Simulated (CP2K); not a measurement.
**AlHSClF (SMILES [F][Al]([SH])[Cl]): PM6**

What is the vertical ionisation energy of AlHSClF at PM6? 

The results are computed with CP2K 2026.2.

2 further runs of the same task are left out: 2 set aside as unsound or not needed.

### 1 Starting point

AlHSClF: 5 atoms, total charge 0, spin state singlet. As SMILES, `[F][Al]([SH])[Cl]`. The coordinates come from a PBE0-D4/def2-TZVP relaxation. This is one conformer, not always the lowest.

Bond lengths: F1–Al2 1.637 Å, Al2–S3 2.155 Å, Al2–Cl4 2.076 Å, S3–H5 1.345 Å. Angles: F1–Al2–S3 118.4°, F1–Al2–Cl4 119.2°, S3–Al2–Cl4 122.4°, Al2–S3–H5 91.8°.

### 2 Energy and gradient at PM6

File qs.inp:

```
&GLOBAL
    PROJECT qs
    RUN_TYPE ENERGY_FORCE
    PRINT_LEVEL MEDIUM
&END GLOBAL
&FORCE_EVAL
    METHOD Quickstep
    &DFT
        &QS
            METHOD PM6
            EPS_DEFAULT 1.0E-10
            &SE
                &COULOMB
                    CUTOFF [angstrom] 50
                    RC_RANGE [angstrom] 0
                &END COULOMB
                &EXCHANGE
                    CUTOFF [angstrom] 50
                    RC_RANGE [angstrom] 0
                &END EXCHANGE
            &END SE
        &END QS
        &POISSON
            PERIODIC NONE
            POISSON_SOLVER ANALYTIC
        &END POISSON
        &SCF
            SCF_GUESS ATOMIC
            EPS_SCF 1.0E-07
            MAX_SCF 80
            ADDED_MOS 4
            &DIAGONALIZATION
                ALGORITHM STANDARD
            &END DIAGONALIZATION
            &MIXING
                METHOD DIRECT_P_MIXING
                ALPHA 0.4
            &END MIXING
        &END SCF
        &PRINT
            &MOMENTS
                PERIODIC F
                REFERENCE COM
                MAX_MOMENT 1
            &END MOMENTS
            &MO ON
                ENERGIES T
                OCCUPATION_NUMBERS T
                NDIGITS 6
                &EACH
                    QS_SCF 0
                &END EACH
                ADD_LAST NUMERIC
            &END MO
            &HIRSHFELD OFF
            &END HIRSHFELD
        &END PRINT
    &END DFT
    &SUBSYS
        &CELL
            ABC 19.2 18.7 18.4
            PERIODIC NONE
        &END CELL
        &COORD
            SCALED T
            F    0.44400260   0.42900000   0.56652174
            Al   0.47735156   0.49122460   0.51448913
            S    0.58374219   0.52313904   0.53301630
            Cl   0.41625781   0.53640642   0.43347826
            H    0.58114323   0.57100000   0.47850000
        &END COORD
    &END SUBSYS
    &PRINT
        &FORCES ON
        &END FORCES
    &END PRINT
&END FORCE_EVAL
```

Launch:

```console
OMP_NUM_THREADS=1 cp2k.psmp -i qs.inp -o qs.out
```

The log of the run:

```text
CP2K| version string:                                       CP2K version 2026.2
[...]
 GLOBAL| Method name                                                        CP2K
[...]
 GLOBAL| Run type                                                   ENERGY_FORCE
[...]
                             - Atoms:                                          5
[...]
                             - Spherical basis functions:                     32
[...]
 Number of electrons:                                                         24
[...]
     1 P_Mix/Diag. 0.40E+00    0.0     0.68685111       -32.4398593987 -3.24E+01
[...]
    20 DIIS/Diag.  0.19E-06    0.0     0.00000010       -35.6427702455 -1.35E-12
  *** SCF run converged in    20 steps ***
  Core-core repulsion energy [eV]:                            996.17773146163154
  Core Hamiltonian energy [eV]:                             -1596.39592053978345
  Two-electron integral energy [eV]:                         -739.34182756888129
  Electronic energy [eV]:                                   -1966.06683432422415
  Total energy [eV]:                                         -969.88910286259249
  Atomic reference energy [eV]:                               962.78098069279849
  Heat of formation [kcal/mol]:                              -163.91720427864573
[...]
 SE_DIPOLE| Moment [Debye]         -1.11447752      -0.99562401       0.54567000
 SE_DIPOLE| Derivative [a.u.]       0.00000000       0.00000000       0.00000000
 ENERGY| Total FORCE_EVAL ( QS ) energy [hartree]            -35.642770245545982
 FORCES| Atomic forces [hartree/bohr]
 FORCES|   Atom     x               y               z               |f|
 FORCES|      1  2.47772745E-03  9.56766487E-03 -9.21569959E-03   1.35132699E-02
 FORCES|      2  2.61889566E-03 -7.74980212E-03  9.71353760E-03   1.26992464E-02
 FORCES|      3 -1.09645151E-02 -7.84592039E-03  3.24089648E-03   1.38665954E-02
 FORCES|      4  3.45325607E-04 -2.91994593E-03  3.35077218E-03   4.45791523E-03
 FORCES|      5  5.52256637E-03  8.94800357E-03 -7.08950667E-03   1.26817433E-02
 FORCES| Sum     1.66533454E-16 -5.55111512E-16 -1.38777878E-16
 FORCES| Total atomic force                                       5.95937481E-16
[...]
```

Wall time 1.4 s (1 thread of Intel Xeon Platinum 8259CL at 2.50GHz (Skylake/Cascade Lake), shared host); peak memory 0.19 GiB.

### 3 The doublet cation at the same level

File gas.inp:

```
&GLOBAL
  PROJECT_NAME gas
  RUN_TYPE ENERGY_FORCE
  PRINT_LEVEL MEDIUM
&END GLOBAL

&FORCE_EVAL
  METHOD QUICKSTEP
  &DFT
    CHARGE 1
    MULTIPLICITY 2
    UKS T
    # Quickstep
    &QS
      METHOD PM6
      EPS_DEFAULT 1.0E-10
      &SE
        &COULOMB
          CUTOFF [angstrom] 50
          RC_RANGE [angstrom] 0
        &END COULOMB
        &EXCHANGE
          CUTOFF [angstrom] 50
          RC_RANGE [angstrom] 0
        &END EXCHANGE
      &END SE
    &END QS
    # isolated system
    &POISSON
      PERIODIC NONE
      POISSON_SOLVER ANALYTIC
    &END POISSON
    &SCF
      SCF_GUESS ATOMIC
      EPS_SCF 1.0E-07
      MAX_SCF 50
      &OT
        MINIMIZER DIIS
        PRECONDITIONER FULL_ALL
      &END OT
      &OUTER_SCF
        EPS_SCF 1.0E-07
        MAX_SCF 5
      &END OUTER_SCF
    &END SCF
    # extra output
    &PRINT
      &MOMENTS
        PERIODIC F
        REFERENCE COM
        MAX_MOMENT 1
      &END MOMENTS
      &MO_CUBES
        NLUMO 5
        NHOMO -1
        WRITE_CUBE F
      &END MO_CUBES
      &HIRSHFELD OFF
      &END HIRSHFELD
    &END PRINT
  &END DFT
  # atoms, cell and kinds
  &SUBSYS
    # vacuum box
    &CELL
      ABC 19.2 18.7 18.4
      PERIODIC NONE
    &END CELL
    &COORD
      SCALED T
      F    0.44400260   0.42900000   0.56652174
      Al   0.47735156   0.49122460   0.51448913
      S    0.58374219   0.52313904   0.53301630
      Cl   0.41625781   0.53640642   0.43347826
      H    0.58114323   0.57100000   0.47850000
    &END COORD
  &END SUBSYS
  &PRINT
    &FORCES ON
    &END FORCES
  &END PRINT
&END FORCE_EVAL
```

Launch:

```console
OMP_NUM_THREADS=1 cp2k.psmp gas.inp > gas.out
```

The log of the run:

```text
CP2K| version string:                                       CP2K version 2026.2
[...]
 GLOBAL| Method name                                                        CP2K
[...]
 GLOBAL| Run type                                                   ENERGY_FORCE
[...]
                             - Atoms:                                          5
[...]
                             - Spherical basis functions:                     32
[...]
 Number of electrons:                                                         12
[...]
     1 OT DIIS     0.15E+00    0.0     0.18756367       -31.4902212866 -3.15E+01
[...]
    14 OT DIIS     0.15E+00    0.0     0.00000009       -35.2822783284 -3.40E-12
  *** SCF run converged in    14 steps ***
  Core-core repulsion energy [eV]:                            996.17773146163154
  Core Hamiltonian energy [eV]:                             -1553.48664017851888
  Two-electron integral energy [eV]:                         -805.54142042049079
  Electronic energy [eV]:                                   -1956.25735038876405
  Total energy [eV]:                                         -960.07961892713263
  Atomic reference energy [eV]:                               962.78098069279849
  Heat of formation [kcal/mol]:                                62.29488714401345
[...]
 SE_DIPOLE| Moment [Debye]         -8.15377440      -2.33853725      -1.40742115
 SE_DIPOLE| Derivative [a.u.]       0.00000000       0.00000000       0.00000000
 *** WARNING in qs_scf_post_se.F:140 :: Printing of MO cube files not ***
 *** implemented for Semi-Empirical method.                           ***
 ENERGY| Total FORCE_EVAL ( QS ) energy [hartree]            -35.282278328375128
 FORCES| Atomic forces [hartree/bohr]
 FORCES|   Atom     x               y               z               |f|
 FORCES|      1  1.53708078E-02  1.90986176E-02 -1.33523114E-02   2.79160016E-02
 FORCES|      2 -7.00436413E-02 -2.52640659E-02 -6.46214996E-03   7.47405118E-02
 FORCES|      3  3.17987095E-02  5.90128189E-03  9.01752404E-03   3.35752705E-02
 FORCES|      4  1.56725489E-02 -7.81001841E-03  1.61285926E-02   2.38066519E-02
 FORCES|      5  7.20157520E-03  8.07418474E-03 -5.33165533E-03   1.20615792E-02
 FORCES| Sum     4.44089210E-16 -4.16333634E-16  2.77555756E-17
 FORCES| Total atomic force                                       6.09359740E-16
[...]
```

Wall time 2.9 s (1 thread of Intel Xeon Platinum 8259CL at 2.50GHz (Skylake/Cascade Lake), shared host); peak memory 0.19 GiB.

### 4 Summary of results

Level: PM6.

| quantity | value |
| --- | --- |
| singlet AlHSClF: total energy | -35.64277 Eh |
| singlet AlHSClF: dipole moment | 1.59 D |
| singlet AlHSClF: HOMO energy | -10.14 eV |
| singlet AlHSClF: LUMO energy | 0.07 eV |
| singlet AlHSClF: HOMO–LUMO gap | 10.21 eV |
| singlet AlHSClF: heat of formation at this unrelaxed shape | -163.9 kcal/mol |
| singlet AlHSClF: largest force on an atom | 0.713 eV/Å |
| doublet cation: total energy | -35.28228 Eh |
| doublet cation: heat of formation at this unrelaxed shape | 62.3 kcal/mol |
| doublet cation: largest force on an atom | 3.843 eV/Å |
| vertical ionisation energy (to the doublet cation) | 9.809 eV |

In words: Removing an electron at fixed nuclei costs 9.81 eV (226 kcal/mol). The largest force (singlet AlHSClF) is 0.71 eV/Å: the shape isn't a stationary point for this species at this level.
